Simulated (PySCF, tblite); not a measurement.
**C₄H₁₀SeSi₂: geometry, infrared bands and NMR shifts**

Wanted: the infrared bands and NMR shifts of C₄H₁₀SeSi₂ (`C#C[SiH2][Se]CC[SiH3]`), by calculation.

The runs use tblite 0.8.0 and PySCF 2.14.0, with density-fitted response routines of our own; the level of theory stands in each step. All values are computed, except where a source is named. Atoms count from 0, in the outputs and in this text.

### 1 The molecule as given

17 atoms, charge 0, multiplicity 1; geometry from: force field or distance geometry start.

Bonds of the start (Å): C0–C1 1.22, C1–Si2 1.81, Si2–Se3 2.28, Se3–C4 1.94, C4–C5 1.49, C5–Si6 1.88, C0–H7 1.07, Si2–H8 1.46, Si2–H9 1.46, C4–H10 1.12, C4–H11 1.11, C5–H12 1.13, C5–H13 1.11, Si6–H14 1.50, Si6–H15 1.47, Si6–H16 1.47.

### 2 Relaxing the molecule with GFN2-xTB

Job settings and geometry (Å):

```
{"job": {"kind": "relax", "xc": "GFN2-xTB", "basis": "xTB"}, "charge": 0, "multiplicity": 1}
C      3.462600    -1.035000     0.854200
C      2.970900    -0.177800     0.133200
Si     2.249100     1.087000    -0.937700
Se     0.522800     0.236300    -2.166200
C     -1.144000     0.192900    -1.168000
C     -0.953300     0.300700     0.309300
Si    -2.648300     0.257000     1.111900
H      3.882300    -1.790900     1.488900
H      1.861200     2.257800    -0.156400
H      3.281900     1.525800    -1.869600
H     -1.648900    -0.792900    -1.340200
H     -1.801600     1.021300    -1.497000
H     -0.363800    -0.571100     0.708900
H     -0.464400     1.268200     0.567700
H     -2.642100     1.281300     2.205600
H     -3.605700     0.671900     0.079200
H     -2.965600    -1.071000     1.666300
```

Run with:

```bash
OMP_NUM_THREADS=1 python probes_run.py task.json out
```

This one command runs all jobs of the session in turn.

Output:

```text
step      E/eV     max force
  0    -550.22901    3.157
  1    -550.24472    6.205
  2    -550.39561    1.010
  3    -550.42677    0.397
  4    -550.45480    0.288
  5    -550.46870    0.333
  6    -550.48026    0.300
  7    -550.49230    0.290
  8    -550.50210    0.204
  9    -550.50844    0.195
 10    -550.51300    0.174
 11    -550.51726    0.149
 12    -550.52035    0.114
 13    -550.52199    0.079
 14    -550.52295    0.087
 15    -550.52397    0.094
 16    -550.52513    0.083
 17    -550.52614    0.065
 18    -550.52696    0.065
 19    -550.52788    0.076
 20    -550.52917    0.115
 21    -550.53091    0.142
 22    -550.53290    0.136
 23    -550.53492    0.144
 24    -550.53690    0.126
 25    -550.53883    0.146
 26    -550.54048    0.107
 27    -550.54174    0.097
 28    -550.54293    0.095
 29    -550.54427    0.102
 30    -550.54552    0.104
 31    -550.54637    0.063
 32    -550.54690    0.070
 33    -550.54738    0.061
 34    -550.54793    0.068
 35    -550.54844    0.056
 36    -550.54888    0.047
 37    -550.54932    0.061
 38    -550.54990    0.064
 39    -550.55058    0.068
 40    -550.55120    0.061
 41    -550.55175    0.058
 42    -550.55234    0.069
 43    -550.55314    0.086
 44    -550.55412    0.081
 45    -550.55505    0.088
 46    -550.55586    0.070
 47    -550.55679    0.090
 48    -550.55804    0.122
 49    -550.55944    0.105
 50    -550.56070    0.084
 51    -550.56187    0.084
 52    -550.56342    0.104
 53    -550.56613    0.162
 54    -550.57060    0.212
 55    -550.57041    0.234
 56    -550.57730    0.174
 57    -550.58001    0.130
 58    -550.58324    0.115
 59    -550.58570    0.149
 60    -550.58952    0.183
 61    -550.59263    0.138
 62    -550.59512    0.092
 63    -550.59696    0.089
 64    -550.59731    0.194
 65    -550.59960    0.140
 66    -550.60080    0.101
 67    -550.60335    0.111
 68    -550.60491    0.142
 69    -550.60767    0.155
 70    -550.61122    0.156
 71    -550.61292    0.173
 72    -550.61473    0.187
 73    -550.61611    0.087
 74    -550.61673    0.080
 75    -550.61733    0.081
 76    -550.61830    0.078
 77    -550.61957    0.079
 78    -550.62120    0.088
 79    -550.62258    0.097
 80    -550.62372    0.095
 81    -550.62455    0.070
 82    -550.62512    0.056
 83    -550.62554    0.054
 84    -550.62594    0.073
 85    -550.62633    0.054
 86    -550.62680    0.044
 87    -550.62722    0.048
 88    -550.62799    0.070
 89    -550.62876    0.075
 90    -550.62954    0.080
 91    -550.63028    0.076
 92    -550.63143    0.115
 93    -550.63356    0.195
 94    -550.63720    0.245
 95    -550.64110    0.207
 96    -550.64363    0.096
 97    -550.64452    0.109
 98    -550.64547    0.094
 99    -550.64625    0.076
100    -550.64878    0.074
101    -550.65027    0.092
102    -550.65189    0.103
103    -550.65296    0.114
104    -550.65388    0.105
105    -550.65477    0.112
106    -550.65569    0.096
107    -550.65625    0.088
108    -550.65644    0.127
109    -550.65668    0.034
110    -550.65689    0.068
111    -550.65718    0.088
112    -550.65740    0.058
113    -550.65761    0.031
114    -550.65780    0.060
115    -550.65797    0.064
116    -550.65812    0.043
117    -550.65829    0.036
118    -550.65851    0.068
119    -550.65879    0.093
120    -550.65910    0.088
121    -550.65945    0.043
122    -550.65990    0.058
123    -550.66052    0.100
124    -550.66140    0.123
125    -550.66226    0.088
126    -550.66295    0.056
127    -550.66344    0.049
128    -550.66378    0.077
129    -550.66428    0.067
130    -550.66480    0.041
131    -550.66538    0.057
132    -550.66578    0.073
133    -550.66619    0.049
134    -550.66642    0.041
135    -550.66663    0.043
136    -550.66694    0.071
137    -550.66748    0.075
138    -550.66810    0.066
139    -550.66869    0.051
140    -550.66911    0.063
141    -550.66947    0.067
142    -550.66979    0.063
143    -550.67004    0.031
144    -550.67025    0.047
145    -550.67036    0.041
146    -550.67045    0.042
147    -550.67053    0.020
148    -550.67061    0.019
149    -550.67071    0.041
150    -550.67082    0.040
151    -550.67093    0.026
152    -550.67101    0.016
153    -550.67108    0.019
154    -550.67113    0.025
155    -550.67119    0.021
156    -550.67127    0.021
157    -550.67137    0.022
158    -550.67147    0.022
159    -550.67155    0.028
160    -550.67160    0.017
161    -550.67165    0.020
162    -550.67169    0.023
163    -550.67173    0.030
164    -550.67179    0.023
165    -550.67185    0.016
166    -550.67191    0.014
167    -550.67196    0.018
168    -550.67201    0.022
169    -550.67207    0.019
170    -550.67214    0.018
171    -550.67221    0.017
172    -550.67228    0.015
173    -550.67234    0.017
174    -550.67238    0.011
175    -550.67241    0.011
176    -550.67243    0.012
177    -550.67244    0.008
```

Along the way: (not every step is listed)

| step | energy from step 0 (eV) | largest force (eV/Å) |
| --- | --- | --- |
| 0 | 0.0000 | 3.1573 |
| 1 | -0.0157 | 6.2051 |
| 2 | -0.1666 | 1.0101 |
| 3 | -0.1978 | 0.3965 |
| 4 | -0.2258 | 0.2878 |
| 5 | -0.2397 | 0.3327 |
| 6 | -0.2513 | 0.3004 |
| 7 | -0.2633 | 0.2900 |
| 8 | -0.2731 | 0.2045 |
| 24 | -0.3079 | 0.1263 |
| 40 | -0.3222 | 0.0614 |
| 56 | -0.3483 | 0.1736 |
| 72 | -0.3857 | 0.1867 |
| 88 | -0.3990 | 0.0695 |
| 104 | -0.4249 | 0.1047 |
| 120 | -0.4301 | 0.0876 |
| 136 | -0.4379 | 0.0707 |
| 152 | -0.4420 | 0.0164 |
| 168 | -0.4430 | 0.0225 |
| 172 | -0.4433 | 0.0150 |
| 173 | -0.4433 | 0.0166 |
| 174 | -0.4434 | 0.0108 |
| 175 | -0.4434 | 0.0106 |
| 176 | -0.4434 | 0.0122 |
| 177 | -0.4434 | 0.0081 |

Distances of close pairs at the start and the end, largest changes first:

| bond | before (Å) | after (Å) | change (Å) |
| --- | --- | --- | --- |
| C1–Si2 | 1.808 | 1.851 | +0.044 |
| Se3–C4 | 1.943 | 1.987 | +0.043 |
| Si6–H14 | 1.498 | 1.462 | -0.036 |
| C5–H12 | 1.126 | 1.092 | -0.034 |
| C4–H10 | 1.121 | 1.091 | -0.030 |
| C5–Si6 | 1.876 | 1.904 | +0.028 |
| C5–H13 | 1.114 | 1.093 | -0.022 |
| C0–C1 | 1.223 | 1.203 | -0.020 |

The end geometry stands in the next job.

### 3 Harmonic vibrations with GFN2-xTB

Job settings and geometry (Å):

```
{"job": {"kind": "ir", "xc": "GFN2-xTB", "basis": "xTB"}, "charge": 0, "multiplicity": 1}
C      2.979366    -0.184201     1.361284
C      2.674031     0.335218     0.320145
Si     2.151756     1.074420    -1.294968
Se     0.556585    -0.201617    -2.322416
C     -0.993653     0.273754    -1.174409
C     -0.896839    -0.290334     0.223096
Si    -2.435718     0.129359     1.263512
H      3.256477    -0.629012     2.274041
H      1.563343     2.386957    -1.015498
H      3.280869     1.093369    -2.216719
H     -1.859459    -0.121185    -1.707405
H     -1.051998     1.363614    -1.170427
H     -0.775944    -1.374238     0.166452
H     -0.000889     0.096857     0.714353
H     -2.244993    -0.415137     2.607064
H     -2.588906     1.584608     1.322061
H     -3.621026    -0.460939     0.639925
```

Output:

```text
mode    cm-1     km/mol
  1      26.0      0.28
  2      53.8      0.32
  3      55.7      0.04
  4      88.1      1.24
  5     120.8      0.11
  6     149.4      1.17
  7     172.1      0.50
  8     205.2      1.91
  9     217.6      0.81
 10     265.0      8.61
 11     362.9     46.21
 12     449.0     61.26
 13     512.6     35.91
 14     523.1     36.11
 15     580.4      7.41
 16     589.3     10.48
 17     651.6     58.93
 18     676.6      9.70
 19     684.5     42.13
 20     702.6    509.94
 21     718.7     12.15
 22     725.2    219.29
 23     755.4     18.21
 24     775.9    171.38
 25     788.1    211.62
 26     792.8    475.48
 27     855.7     36.63
 28    1064.1     35.59
 29    1074.2     18.65
 30    1188.5      8.65
 31    1252.6      6.46
 32    1267.6     86.04
 33    1442.5      0.18
 34    1477.9      1.20
 35    2200.0     36.36
 36    2229.4    207.44
 37    2261.5    340.66
 38    2269.6    222.42
 39    2280.3    298.96
 40    2299.0    237.54
 41    2950.4      9.21
 42    2961.8     33.76
 43    2974.3     25.71
 44    2976.9     14.90
 45    3353.6      0.05
```

Hardware: 1 thread of Arm Neoverse N1, shared host.

Which atoms move in the most intense modes:

| cm⁻¹ | km/mol | atoms |
| --- | --- | --- |
| 703 | 509.9 | H8 25 %, H9 23 %, Si2 20 %, H7 16 % |
| 725 | 219.3 | H8 43 %, H9 37 %, Si2 12 % |
| 788 | 211.6 | H16 43 %, H15 38 %, H14 14 % |
| 793 | 475.5 | H15 25 %, H16 25 %, Si6 20 %, H14 18 % |
| 2262 | 340.7 | H15 91 % |
| 2270 | 222.4 | H16 92 % |
| 2280 | 299.0 | H14 97 % |
| 2299 | 237.5 | H9 97 % |

### 4 Shielding tensors: PBE0/pcSseg-1

The job, as its differences from that of step 3:

```diff
@@ -1,2 +1,2 @@
-{"job": {"kind": "ir", "xc": "GFN2-xTB", "basis": "xTB"}, "charge": 0, "multiplicity": 1}
+{"job": {"kind": "nmr", "xc": "PBE0", "basis": "pcSseg-1"}, "charge": 0, "multiplicity": 1}
 C      2.979366    -0.184201     1.361284
```

With the program's defaults for keys left out, this is: GIAO PBE0/pcSseg-1 NMR shielding, non-relativistic, gas phase.

Output:

```text
coarse grid: 65600 points
cycle   1  E = -3137.8556824910  dE = -5.898e-01  |g| = 7.637e-01  |ddm| = 3.908e+00
cycle   2  E = -3137.8560032131  dE = -3.207e-04  |g| = 5.446e-01  |ddm| = 9.496e-01
cycle   3  E = -3137.9035261529  dE = -4.752e-02  |g| = 1.721e-01  |ddm| = 5.699e-01
cycle   4  E = -3137.9098423008  dE = -6.316e-03  |g| = 7.573e-02  |ddm| = 1.911e-01
cycle   5  E = -3137.9111890748  dE = -1.347e-03  |g| = 2.305e-02  |ddm| = 6.612e-02
cycle   6  E = -3137.9113243740  dE = -1.353e-04  |g| = 5.594e-03  |ddm| = 2.199e-02
cycle   7  E = -3137.9113324595  dE = -8.086e-06  |g| = 1.139e-03  |ddm| = 5.808e-03
final grid: 135480 points
cycle   8  E = -3137.9113166085  dE =  1.314e-07  |g| = 1.400e-03  |ddm| = 2.944e-03
cycle   9  E = -3137.9113159480  dE =  6.606e-07  |g| = 2.123e-03  |ddm| = 2.789e-03
cycle  10  E = -3137.9113170149  dE = -1.067e-06  |g| = 4.693e-04  |ddm| = 1.744e-03
cycle  11  E = -3137.9113170711  dE = -5.624e-08  |g| = 5.078e-05  |ddm| = 3.488e-04
cycle  12  E = -3137.9113170718  dE = -6.626e-10  |g| = 9.845e-06  |ddm| = 5.458e-05
converged SCF energy = -3137.9113170718

GIAO shielding tensors (ppm)
atom      isotropic    diamagn.    paramagn.     s11        s22        s33       span
  0 C       80.115     260.247    -180.131     -1.136      5.608    235.874    237.011
  1 C       96.893     262.107    -165.214     -5.974      7.619    289.033    295.007
  2 Si     402.140     878.990    -476.850    353.800    398.890    453.730     99.931
  3 Se    1806.225    3001.542   -1195.317   1383.331   1760.795   2274.550    891.220
  4 C      152.317     250.047     -97.730    128.759    153.745    174.447     45.688
  5 C      168.264     254.868     -86.604    154.286    164.701    185.804     31.518
  6 Si     422.475     880.384    -457.909    393.686    405.958    467.782     74.096
  7 H       29.512      33.081      -3.570     24.374     25.034     39.128     14.754
  8 H       26.549      28.671      -2.123     22.569     25.021     32.056      9.487
  9 H       26.641      26.286       0.355     21.995     24.850     33.078     11.083
 10 H       29.131      31.658      -2.526     21.659     29.239     36.496     14.837
 11 H       28.868      32.592      -3.724     22.238     29.221     35.146     12.908
 12 H       30.350      33.777      -3.427     25.724     30.657     34.669      8.946
 13 H       29.711      35.919      -6.207     22.224     30.833     36.076     13.852
 14 H       27.764      29.396      -1.632     24.106     25.547     33.638      9.532
 15 H       27.988      29.457      -1.469     24.398     26.631     32.935      8.536
 16 H       28.001      29.216      -1.215     24.390     26.245     33.367      8.977
```

Wall time 72 s (1 thread of Arm Neoverse N1, shared host); peak memory 1 GiB.

The references, computed at this level on geometries of the same kind, shield at (ppm): ¹H TMS 31.72, ¹³C TMS 186.9, ²⁹Si TMS 349.2, ⁷⁷Se Me2Se 1758. Their shielding less the atom's gives the shift. The references are single molecules in the gas phase. Atoms listed in one row are averaged.

| atoms | environment | σ (ppm) | δ (ppm) |
| --- | --- | --- | --- |
| C0 | terminal alkyne carbon | 80.1 | 106.8 |
| C1 | alkyne carbon | 96.9 | 90.0 |
| C4 | sp3 CH2 bonded to Se | 152.3 | 34.6 |
| C5 | sp3 CH2 bonded to Si | 168.3 | 18.7 |
| H8, H9 | hydrogen on a silicon bonded to C, Se | 26.59 | 5.12 |
| H14, H15, H16 | hydrogen on a silicon bonded to C | 27.92 | 3.80 |
| H10, H11 | hydrogen on an sp3 CH2 bonded to Se | 29.00 | 2.72 |
| H7 | hydrogen on a terminal alkyne carbon | 29.51 | 2.21 |
| H12, H13 | hydrogen on an sp3 CH2 bonded to Si | 30.03 | 1.69 |
| Si2 | silicon bonded to C, Se, 2 H | 402.1 | -53.0 |
| Si6 | silicon bonded to C, 3 H | 422.5 | -73.3 |
| Se3 | selenium bonded to C, Si | 1806 | -48 |

The run also stored atomic charges by several schemes (e):

| atoms | Mulliken | IAO | Hirshfeld | ESP fit |
| --- | --- | --- | --- | --- |
| C0 | -0.18 | -0.18 | -0.08 | -0.46 |
| C1 | -0.19 | -0.34 | -0.16 | 0.04 |
| Si2 | 0.67 | 0.64 | 0.31 | 0.10 |
| Se3 | -0.33 | -0.11 | -0.05 | -0.19 |
| C4 | -0.32 | -0.34 | -0.08 | -0.33 |
| C5 | -0.51 | -0.53 | -0.16 | 0.11 |
| Si6 | 0.49 | 0.60 | 0.32 | 0.34 |

Mayer bond orders: C0–C1 2.55, C1–Si2 0.90, Si2–Se3 0.97, Se3–C4 1.02, C4–C5 1.01, C5–Si6 0.91.

### 5 What came out

| quantity | value |
| --- | --- |
| strongest single infrared mode (GFN2-xTB) | 703 cm⁻¹, 510 km/mol |
| zero-point energy (GFN2-xTB) | 71.5 kcal/mol |
| ¹³C shifts against TMS (PBE0/pcSseg-1) | 106.8, 90.0, 34.6, 18.7 ppm |
| ¹H shifts against TMS (PBE0/pcSseg-1, means over atoms taken as alike) | 5.12, 3.80, 2.72, 2.21, 1.69 ppm |
| ²⁹Si shifts against TMS (PBE0/pcSseg-1) | -53.0, -73.3 ppm |
| ⁷⁷Se shifts against Me2Se (PBE0/pcSseg-1) | -48 ppm |

In words: Over 177 steps the energy fell by 0.443 eV; of the close pairs, C1–Si2 changed most, 1.808 to 1.851 Å. All 45 modes are real, so the xTB geometry is a minimum. The strongest single mode, at 703 cm⁻¹, is spread over several atoms, H8, H9, Si2, H7 among them. Unscaled tight-binding wavenumbers are off by several per cent, some by more. Its intensities can rank the bands wrongly. At PBE0/pcSseg-1: The largest span, 891 ppm, is at Se3, where the paramagnetic term is -1195 ppm. Spin-orbit coupling is left out, which matters for shieldings and couplings at and beside the heavy atoms.
